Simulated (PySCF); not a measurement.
# CCeO3 (Ce(CO3)2+): the cost of one run

Computed with PySCF 2.14.0. Level: PBE0, Ce lcecp-2-SVP with ECP46, O def2-SVP, C def2-SVP; scalar-relativistic core potentials, no spin–orbit coupling.

2 further runs of the same task are left out: 1 for a known fault of the program, 1 that didn't finish. Runs told in other sessions of the task aren't counted.

## Step 1: Starting geometry

5 atoms, charge 2, spin multiplicity 1.

Bond lengths: Ce1–O2 2.407 Å, Ce1–O3 2.407 Å, Ce1–C4 2.821 Å, O2–C4 1.293 Å, O3–C4 1.293 Å, C4–O5 1.250 Å. Angles: O2–Ce1–O3 54.4°, O2–Ce1–C4 27.2°, O3–Ce1–C4 27.2°, Ce1–O2–C4 94.5°, Ce1–O3–C4 94.5°, Ce1–C4–O2 58.3°, Ce1–C4–O3 58.3°, Ce1–C4–O5 180.0°, O2–C4–O3 116.6°, O2–C4–O5 121.7°, O3–C4–O5 121.7°.

Geometry (Å):

```
Ce    0.00000    0.00000    0.00000
O     1.10000    0.00000    2.14150
O    -1.10000    0.00000    2.14150
C     0.00000    0.00000    2.82150
O     0.00000    0.00000    4.07150
```

Formal oxidation states: Ce +4. The 4f shell is empty and lies in the core potential.

## Step 2: SCF at the start, singlet

run.py (the lines that set the calculation) reads:

```python
mol = gto.M(atom='''
Ce     0.00000     0.00000     0.00000
O      1.10000     0.00000     2.14150
O     -1.10000     0.00000     2.14150
C      0.00000     0.00000     2.82150
O      0.00000     0.00000     4.07150''',
    basis={'Ce': 'lcecp-2-SVP', 'O': 'def2-SVP', 'C': 'def2-SVP'},
    ecp={'Ce': 'lcecp-2-SVP'},
    charge=2, spin=0)
mf = dft.RKS(mol, xc='PBE0')
mf.grids.atom_grid = (50, 194)  # f atoms: unpruned, at least (60, 302)
mf = mf.density_fit()  # fitting sets: Ce AutoAux, O def2-universal-JKFIT, C def2-universal-JKFIT
mf.conv_tol = 1e-08; mf.max_cycle = 55
mf.kernel(dm0)  # dm0: free metal ions and neutral atoms
```

Launch:

```sh
$ OMP_NUM_THREADS=2 python run.py
```

**Question.** How long does this run take on 2 threads of Arm Neoverse V1, shared host, and how much memory does it need?

About 2.9 s, with a peak of 0.42 GiB.
